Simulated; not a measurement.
# MoSO (1T monolayer (Janus) type, one sheet): Wannier inputs, tried as typed

Aim: run 5 Wannier inputs for MoSO (1T monolayer (Janus) type, one sheet) as typed, and read from each log whether it ends well.

Program: an electronic-structure code. Level of theory: plane waves, PAW; the settings change from run to run, as each input shows. These are calculated values, not measurements.

1 further run of the same task is left out (it didn't finish).

## 1. The structure to begin with

It takes space group P3m1 (No. 156, trigonal). The conventional cell has a = 3.071 Å, b = 3.071 Å, c = 29.526 Å, α = 90.00°, β = 90.00°, γ = 120.00°. Mo (site symmetry 3m) has 3 O at 2.06 Å and 3 S at 2.40 Å as nearest neighbours. O (site symmetry 3m) has 3 Mo at 2.06 Å as nearest neighbours. S (site symmetry 3m) has 3 Mo at 2.40 Å as nearest neighbours.

As a file:

```cif
data_structure
_symmetry_space_group_name_H-M 'P 1'
_symmetry_Int_Tables_number 1
_cell_length_a 3.0713
_cell_length_b 3.0713
_cell_length_c 29.5257
_cell_angle_alpha 90.000
_cell_angle_beta 90.000
_cell_angle_gamma 120.000
_cell_volume 241.21
loop_
_atom_site_label
_atom_site_type_symbol
_atom_site_fract_x
_atom_site_fract_y
_atom_site_fract_z
_atom_site_occupancy
Mo1 Mo 0.00000 0.00000 0.31124 1
O1 O 0.33333 0.66667 0.34663 1
S1 S 0.66667 0.33333 0.25659 1
```

The cell was relaxed beforehand with r2SCAN; those runs aren't shown. No spin polarisation is used; should the compound be magnetic, its bands and low-energy spectrum would differ. The cell holds one sheet and vacuum, and is periodic in the plane alone; ε, where given, is a mean over the whole height of the cell, so ε₂ and ε₁ − 1 scale inversely with that height and aren't the sheet's own values.

## 2. Input 1

Contents of input.yaml:

```yaml
crystal:
  lattice:
    - [3.071344687, 0.0, 0.0]
    - [-1.5356723435, 2.6598625227, 0.0]
    - [0.0, 0.0, 29.5256748568]
  atoms:
    - { symbol: Mo, position: [0.0, 0.0, 0.3112367552] }
    - { symbol: O, position: [0.3333333333, 0.6666666667, 0.3466306257] }
    - { symbol: S, position: [0.6666666667, 0.3333333333, 0.256590972] }
  periodic: [true, true, false]
kpoints:
  mp_grid: { grid: [9, 9, 1] }
  band_path:
    path:
      - [0, 0, 0]
      - [0.5, 0, 0]
      - [0.3333333333333, 0.3333333333333, 0]
      - [0, 0, 0]
    npoints: 10
hamiltonian:
  xc: pbe
scf:
  occupations: { method: fermi_dirac, width: 0.02 }
  n_extra_bands: 6
output:
  forces: false
  stress: false
  eigenvalues: true
  wannier:
    kmesh: [6, 6, 1]
    projections:
      - { species: O, l: s, shell: 2 }
      - { species: O, l: p, shell: 2 }
      - { species: S, l: s, shell: 3 }
      - { species: S, l: p, shell: 3 }
    minimise: true
    write_hr: true
    conv_tol: 1.0e-08
    max_iter: 3000
  write_density: true
  write_potential: true
  elf: true
  volumetric_format: npy
```

Standard output (excerpt; [...] marks lines left out):

```text
scf.n_extra_bands = 6 over 13 filled bands (N_el = 26.0): the run solves 19 bands
[...]
Pseudopotentials: kind: paw
Pseudopotential: Mo, paw, valence charge 14, recommended cutoff 420 eV (normal), Mo.paw
Pseudopotential: O, paw, valence charge 6, recommended cutoff 420 eV (normal), O.paw
Pseudopotential: S, paw, valence charge 6, recommended cutoff 420 eV (normal), S.paw
Functional definition: PBE
[...]
Crystal: 3 atoms, lattice volume = 241.206 Å³
Basis set: ecut = 420 eV, 4683 PW (Γ)
Bands: 19, of which v1, the nominal top of the filled ones, is band 13 counted from 1 (12 counted from 0)
Symmetry: 6 space group operations
Space group: P3m1 (ITA 156), of the structure as read, at distance tolerance 6.2e-5 Å
k-points: 12 of 81 (time reversal used)
[...]
SCF iter   1: F=—  HF=-6426.179166 eV  |F-HF|=—  |Δ(HF+E_count)|=         —  Δρ=3.34e-3  dr2=1.43e-2  ethr=1.77e-3  ⟨swp⟩=16.4  Hψ=2371  notcnv=0
[...]
SCF iter   7: F=-6426.180628 eV  HF=-6426.180628 eV  |F-HF|=2.52e-9  |Δ(HF+E_count)|=   3.52e-8  Δρ=1.92e-6  dr2=1.65e-8  ethr=3.85e-10  ⟨swp⟩=6.8  Hψ=1071  notcnv=0
[...]
NSCF: frozen V_eff on 31 k-points, pencils in batches of 32, up to order 84
NSCF: frozen V_eff on 10 k-points, pencils in batches of 32, up to order 76
WARN: eigensolver did not converge in 10 slots of this pass, the one above among them; of largest residual over every band (k=1): 3 band(s) unlocked (lowest unlocked band 15, counted from 0; max residual 1.34e-1 eV among the unlocked bands, 1.34e-1 eV over every band); of lowest unlocked [...]
the Wannier pass solved 10 of the 36 points of its mesh, and has the states at the others by symmetry: states obtained by the crystal's operations at points that were solved too leave a residual of 1.52e-13 eV (read by the count's bands and the next), within 8.33e-6 eV
WARN: The output density's exchange-correlation potential varies sharply where the density is thin. Do not read a vacuum level from v_tot or v_xc, or from such a field of the output density. On a cell that repeats whose density bears no net charge and no dipole along the vacuum's axis use [...]
SCF converged after 7 iterations
Free energy (F): -6426.180628 eV
[...]
E sigma→0 (E₀):  -6426.179932 eV
Entropy (-TS):   -0.001392 eV (-0.464 meV/atom)
Fermi energy:    -5.364550 eV
[...]
--- Band table (eV; the first three rows and the last of 12) ---
  k-point 0: bands = ["-67.5314", "-41.5886", "-41.4203", "-41.4203", "-24.7647", "-19.9904", "-12.1654", "-11.3265", "-11.3265", "-9.0431", "-6.2984", "-6.2984", "-6.1657", "-6.1657", "-5.3050", "-1.6237 (-1.6237°)", "-1.6237 (-1.6237°)", "-1.1448", "-0.4709"]
[...]
  ° read free of the cell's end (the report's vacuum.weakly_bound_levels)
Wannier search: line search 1 of at most 3000: gauge-dependent spread (as the search counts it) 3.1727642 Å², largest recent change 6.1e-1 Å² and fall left 3.2e-2 Å² against conv_tol 1.0e-8 Å², 0 stops escaped
```

It took 36 s on 1 × NVIDIA H100 80GB HBM3 with 2 threads of AMD EPYC 7R13 (Zen 3), shared host; peak host memory 1.3 GiB.

The run ended, but the log doubts its result. The cause: the eigensolver left some bands unconverged. The analysis is set aside.

## 3. Input 2

input.yaml, as its differences from that of step 2:

```diff
@@ -29,3 +29,3 @@
   wannier:
-    kmesh: [6, 6, 1]
+    kmesh: [12, 12, 1]
     projections:
@@ -39,5 +39 @@
     max_iter: 3000
-  write_density: true
-  write_potential: true
-  elf: true
-  volumetric_format: npy
```

Standard output (excerpt; [...] marks lines left out):

```text
scf.n_extra_bands = 6 over 13 filled bands (N_el = 26.0): the run solves 19 bands
[...]
[... 5 set-up lines as earlier in the session ...]
[...]
Crystal: 3 atoms, lattice volume = 241.206 Å³
Basis set: ecut = 420 eV, 4683 PW (Γ)
Bands: 19, of which v1, the nominal top of the filled ones, is band 13 counted from 1 (12 counted from 0)
[... 2 set-up lines as earlier in the session ...]
k-points: 12 of 81 (time reversal used)
[...]
SCF iter   1: F=—  HF=-6426.179166 eV  |F-HF|=—  |Δ(HF+E_count)|=         —  Δρ=3.34e-3  dr2=1.43e-2  ethr=1.77e-3  ⟨swp⟩=16.4  Hψ=2371  notcnv=0
[...]
WARN: eigensolver did not converge in 21 slots of this pass, the one above among them; of largest residual over every band (k=12): 4 band(s) unlocked (lowest unlocked band 15, counted from 0; max residual 1.73e-1 eV among the unlocked bands, 1.73e-1 eV over every band); of lowest unlocked [...]
the Wannier pass solved 21 of the 144 points of its mesh, and has the states at the others by symmetry: states obtained by the crystal's operations at points that were solved too leave a residual of 1.20e-13 eV (read by the count's bands and the next), within 5.56e-6 eV
NSCF: frozen V_eff on 21 k-points, pencils in batches of 32, up to order 100
the Wannier pass solved 21 of the 144 points of its mesh, and has the states at the others by symmetry: states obtained by the crystal's operations at points that were solved too leave a residual of 1.24e-13 eV (read by the count's bands and the next), within 5.56e-6 eV
SCF converged after 7 iterations
Free energy (F): -6426.180628 eV
[...]
E sigma→0 (E₀):  -6426.179932 eV
Entropy (-TS):   -0.001392 eV (-0.464 meV/atom)
Fermi energy:    -5.364550 eV
[...]
--- Band table (eV; the first three rows and the last of 12) ---
[... band rows left out ...]
[...]
  ° read free of the cell's end (the report's vacuum.weakly_bound_levels)
Wannier search: line search 1 of at most 3000: gauge-dependent spread (as the search counts it) 2.9444844 Å², largest recent change 5.8e-1 Å² and fall left 2.4e-2 Å² against conv_tol 1.0e-8 Å², 0 stops escaped
```

Wall time 71 s (1 × NVIDIA H100 80GB HBM3 with 2 threads of AMD EPYC 7R13 (Zen 3), shared host); peak host memory 1.3 GiB.

The run ended, but the log doubts its result. The cause: the eigensolver left some bands unconverged. The analysis is set aside.

## 4. Input 3

input.yaml, as its differences from that of step 3:

```diff
@@ -29,8 +29,4 @@
   wannier:
-    kmesh: [12, 12, 1]
-    projections:
-      - { species: O, l: s, shell: 2 }
-      - { species: O, l: p, shell: 2 }
-      - { species: S, l: s, shell: 3 }
-      - { species: S, l: p, shell: 3 }
+    kmesh: [6, 6, 1]
+    projections: [{ species: O, l: p, shell: 2 }, { species: S, l: p, shell: 3 }]
     minimise: true
@@ -39 +35,5 @@
     max_iter: 3000
+  write_density: true
+  write_potential: true
+  elf: true
+  volumetric_format: npy
```

Standard output (excerpt; [...] marks lines left out):

```text
scf.n_extra_bands = 6 over 13 filled bands (N_el = 26.0): the run solves 19 bands
[...]
[... 5 set-up lines as earlier in the session ...]
[...]
Crystal: 3 atoms, lattice volume = 241.206 Å³
Basis set: ecut = 420 eV, 4683 PW (Γ)
Bands: 19, of which v1, the nominal top of the filled ones, is band 13 counted from 1 (12 counted from 0)
[... 2 set-up lines as earlier in the session ...]
k-points: 12 of 81 (time reversal used)
[...]
SCF iter   1: F=—  HF=-6426.179166 eV  |F-HF|=—  |Δ(HF+E_count)|=         —  Δρ=3.34e-3  dr2=1.43e-2  ethr=1.77e-3  ⟨swp⟩=16.4  Hψ=2371  notcnv=0
[...]
SCF iter   7: F=-6426.180628 eV  HF=-6426.180628 eV  |F-HF|=2.52e-9  |Δ(HF+E_count)|=   3.52e-8  Δρ=1.92e-6  dr2=1.65e-8  ethr=3.85e-10  ⟨swp⟩=6.8  Hψ=1071  notcnv=0
[...]
NSCF: frozen V_eff on 31 k-points, pencils in batches of 32, up to order 84
NSCF: frozen V_eff on 10 k-points, pencils in batches of 32, up to order 76
[...]
WARN: eigensolver did not converge in 10 slots of this pass, the one above among them; of largest residual over every band (k=1): 3 band(s) unlocked (lowest unlocked band 15, counted from 0; max residual 1.34e-1 eV among the unlocked bands, 1.34e-1 eV over every band); of lowest unlocked [...]
the Wannier pass solved 10 of the 36 points of its mesh, and has the states at the others by symmetry: states obtained by the crystal's operations at points that were solved too leave a residual of 1.52e-13 eV (read by the count's bands and the next), within 8.33e-6 eV
WARN: The output density's exchange-correlation potential varies sharply where the density is thin. Do not read a vacuum level from v_tot or v_xc, or from such a field of the output density. On a cell that repeats whose density bears no net charge and no dipole along the vacuum's axis use [...]
SCF converged after 7 iterations
Free energy (F): -6426.180628 eV
[...]
E sigma→0 (E₀):  -6426.179932 eV
Entropy (-TS):   -0.001392 eV (-0.464 meV/atom)
Fermi energy:    -5.364550 eV
[...]
--- Band table (eV; the first three rows and the last of 12) ---
[... band rows left out ...]
[...]
  ° read free of the cell's end (the report's vacuum.weakly_bound_levels)
Wannier search: line search 1 of at most 3000: gauge-dependent spread (as the search counts it) 1.0034757 Å², largest recent change 1.2e-1 Å² and fall left 4.0e-4 Å² against conv_tol 1.0e-8 Å², 0 stops escaped
WARN: <dir> 20 periodic images of 20 elements of H(R) lie 4.88e-4 to 1.95e-3 Å beyond their element's nearest image, near the 9.77e-4 Å window within which an element is shared among its images; whether they share it moves the interpolated H(k) by 2.1e-3 eV (Frobenius norm, root mean [...]
```

Wall time 42 s (1 × NVIDIA H100 80GB HBM3 with 2 threads of AMD EPYC 7R13 (Zen 3), shared host); peak host memory 1.3 GiB.

The run ended, but the log doubts its result. The cause: the eigensolver left some bands unconverged. The analysis is set aside.

## 5. Input 4

input.yaml, as its differences from that of step 4:

```diff
@@ -23,3 +23,3 @@
   occupations: { method: fermi_dirac, width: 0.02 }
-  n_extra_bands: 6
+  n_extra_bands: 12
 output:
@@ -30,3 +30,9 @@
     kmesh: [6, 6, 1]
-    projections: [{ species: O, l: p, shell: 2 }, { species: S, l: p, shell: 3 }]
+    projections:
+      - { species: O, l: s, shell: 2 }
+      - { species: O, l: p, shell: 2 }
+      - { species: S, l: s, shell: 3 }
+      - { species: S, l: p, shell: 3 }
+      - { species: Mo, l: s, shell: 5 }
+      - { species: Mo, l: p, shell: 5 }
     minimise: true
@@ -35,5 +41,2 @@
     max_iter: 3000
-  write_density: true
-  write_potential: true
-  elf: true
-  volumetric_format: npy
+    disentanglement: { window: [-31.15, 10.85], frozen_window: [-13.15, -3.65] }
```

Standard output (excerpt; [...] marks lines left out):

```text
Mo: the file doesn't list 5p, so it is added from the neutral free atom; the dataset's partial waves leave at most 1.8e-3 of an orbital's norm unspanned inside its sphere
scf.n_extra_bands = 12 over 13 filled bands (N_el = 26.0): the run solves 25 bands
[...]
[... 5 set-up lines as earlier in the session ...]
[...]
Crystal: 3 atoms, lattice volume = 241.206 Å³
Basis set: ecut = 420 eV, 4683 PW (Γ)
Bands: 25, of which v1, the nominal top of the filled ones, is band 13 counted from 1 (12 counted from 0)
[... 2 set-up lines as earlier in the session ...]
k-points: 12 of 81 (time reversal used)
[...]
SCF iter   1: F=—  HF=-6426.179384 eV  |F-HF|=—  |Δ(HF+E_count)|=         —  Δρ=3.33e-3  dr2=1.41e-2  ethr=1.77e-3  ⟨swp⟩=13.8  Hψ=2753  notcnv=0  defer=23
[...]
WARN: eigensolver did not converge (k=3): 3 band(s) unlocked after 2 eigensolves, warm-restarted (20 sweeps on the last) at ethr=1.08e-12 eV (storage-precision floor; scheduled 1.00e-12 eV) (lowest unlocked band 22, counted from 0; max residual 3.77e-5 eV among the unlocked bands, 3.77e-5 [...]
WARN: eigensolver did not converge in 4 slots of this pass, the one above among them; of largest residual over every band (k=9): 2 band(s) unlocked (lowest unlocked band 23, counted from 0; max residual 3.77e-4 eV among the unlocked bands, 3.77e-4 eV over every band); of lowest unlocked [...]
NSCF: frozen V_eff on 10 k-points
the Wannier pass solved 10 of the 36 points of its mesh, and has the states at the others by symmetry: states obtained by the crystal's operations at points that were solved too leave a residual of 2.14e-13 eV (read by the count's bands and the next), within 8.33e-6 eV
NSCF: frozen V_eff on 10 k-points
the Wannier pass solved 10 of the 36 points of its mesh, and has the states at the others by symmetry: states obtained by the crystal's operations at points that were solved too leave a residual of 2.29e-12 eV (read by the count's bands and the next), within 8.33e-6 eV
SCF converged after 7 iterations
Free energy (F): -6426.180628 eV
[...]
E sigma→0 (E₀):  -6426.179932 eV
Entropy (-TS):   -0.001392 eV (-0.464 meV/atom)
Fermi energy:    -5.364535 eV
[...]
--- Band table (eV; the first three rows and the last of 12) ---
[...]
  ° read free of the cell's end (the report's vacuum.weakly_bound_levels)
  °? not known for the slab's own: over its row's bound_up_to_ev there, or no deeper under its free states than its continued_xc_part_ev in size
Wannier search: line search 1 of at most 3000: gauge-dependent spread (as the search counts it) 31.0458694 Å², largest recent change 8.4e0 Å² and fall left 1.5e0 Å² against conv_tol 1.0e-8 Å², 0 stops escaped
```

Wall time 63 s (1 × NVIDIA H100 80GB HBM3 with 2 threads of AMD EPYC 7R13 (Zen 3), shared host); peak host memory 1.3 GiB.

The run ended, but the log doubts its result. The cause: the eigensolver left some bands unconverged. The analysis is set aside.

## 6. Input 5

input.yaml, as its differences from that of step 5:

```diff
@@ -23,3 +23,3 @@
   occupations: { method: fermi_dirac, width: 0.02 }
-  n_extra_bands: 12
+  n_extra_bands: 6
 output:
@@ -31,8 +31,5 @@
     projections:
-      - { species: O, l: s, shell: 2 }
+      - { species: Mo, l: d, shell: 4 }
       - { species: O, l: p, shell: 2 }
-      - { species: S, l: s, shell: 3 }
       - { species: S, l: p, shell: 3 }
-      - { species: Mo, l: s, shell: 5 }
-      - { species: Mo, l: p, shell: 5 }
     minimise: true
@@ -41,2 +38,5 @@
     max_iter: 3000
-    disentanglement: { window: [-31.15, 10.85], frozen_window: [-13.15, -3.65] }
+  write_density: true
+  write_potential: true
+  elf: true
+  volumetric_format: npy
```

Standard output (excerpt; [...] marks lines left out):

```text
scf.n_extra_bands = 6 over 13 filled bands (N_el = 26.0): the run solves 19 bands
[...]
[... 5 set-up lines as earlier in the session ...]
[...]
Crystal: 3 atoms, lattice volume = 241.206 Å³
Basis set: ecut = 420 eV, 4683 PW (Γ)
Bands: 19, of which v1, the nominal top of the filled ones, is band 13 counted from 1 (12 counted from 0)
[... 2 set-up lines as earlier in the session ...]
k-points: 12 of 81 (time reversal used)
[...]
SCF iter   1: F=—  HF=-6426.179166 eV  |F-HF|=—  |Δ(HF+E_count)|=         —  Δρ=3.34e-3  dr2=1.43e-2  ethr=1.77e-3  ⟨swp⟩=16.4  Hψ=2371  notcnv=0
[...]
SCF iter   7: F=-6426.180628 eV  HF=-6426.180628 eV  |F-HF|=2.52e-9  |Δ(HF+E_count)|=   3.52e-8  Δρ=1.92e-6  dr2=1.65e-8  ethr=3.85e-10  ⟨swp⟩=6.8  Hψ=1071  notcnv=0
[...]
NSCF: frozen V_eff on 31 k-points, pencils in batches of 32, up to order 84
NSCF: frozen V_eff on 10 k-points, pencils in batches of 32, up to order 76
[...]
WARN: eigensolver did not converge in 10 slots of this pass, the one above among them; of largest residual over every band (k=1): 3 band(s) unlocked (lowest unlocked band 15, counted from 0; max residual 1.34e-1 eV among the unlocked bands, 1.34e-1 eV over every band); of lowest unlocked [...]
NSCF: frozen V_eff on 10 k-points, pencils in batches of 32, up to order 112
the Wannier pass solved 10 of the 36 points of its mesh, and has the states at the others by symmetry: states obtained by the crystal's operations at points that were solved too leave a residual of 2.17e-13 eV (read by the count's bands and the next), within 8.33e-6 eV
WARN: The output density's exchange-correlation potential varies sharply where the density is thin. Do not read a vacuum level from v_tot or v_xc, or from such a field of the output density. On a cell that repeats whose density bears no net charge and no dipole along the vacuum's axis use [...]
SCF converged after 7 iterations
Free energy (F): -6426.180628 eV
[...]
E sigma→0 (E₀):  -6426.179932 eV
Entropy (-TS):   -0.001392 eV (-0.464 meV/atom)
Fermi energy:    -5.364550 eV
[...]
--- Band table (eV; the first three rows and the last of 12) ---
[... band rows left out ...]
[...]
  ° read free of the cell's end (the report's vacuum.weakly_bound_levels)
Wannier search: line search 1 of at most 3000: gauge-dependent spread (as the search counts it) 0.7701419 Å², largest recent change 3.0e-1 Å² and fall left 2.8e-4 Å² against conv_tol 1.0e-8 Å², 0 stops escaped
WARN: <dir> 38 periodic images of 38 elements of H(R) lie 4.88e-4 to 1.95e-3 Å beyond their element's nearest image, near the 9.77e-4 Å window within which an element is shared among its images; whether they share it moves the interpolated H(k) by 1.0e-2 eV (Frobenius norm, root mean [...]
```

It took 46 s on 1 × NVIDIA H100 80GB HBM3 with 2 threads of AMD EPYC 7R13 (Zen 3), shared host; peak host memory 1.3 GiB.

The run ended, but the log doubts its result. The cause: the eigensolver left some bands unconverged. The analysis is set aside.

## 7. Summary

| input | settings | ended | fault | time |
| --- | --- | --- | --- | --- |
| 1 | PBE, 8 functions, 6×6×1 | ended with warnings | the eigensolver left some bands unconverged | 36 s |
| 2 | PBE, 8 functions, 12×12×1 | ended with warnings | the eigensolver left some bands unconverged | 71 s |
| 3 | PBE, 6 functions, 6×6×1 | ended with warnings | the eigensolver left some bands unconverged | 42 s |
| 4 | PBE, 12 functions, 6×6×1, window -31.15 to 10.85 eV, frozen -13.15 to -3.65 eV | ended with warnings | the eigensolver left some bands unconverged | 63 s |
| 5 | PBE, 11 functions, 6×6×1 | ended with warnings | the eigensolver left some bands unconverged | 46 s |

5 ended with warnings. No run passed without a fault or warning, so no result is quoted.
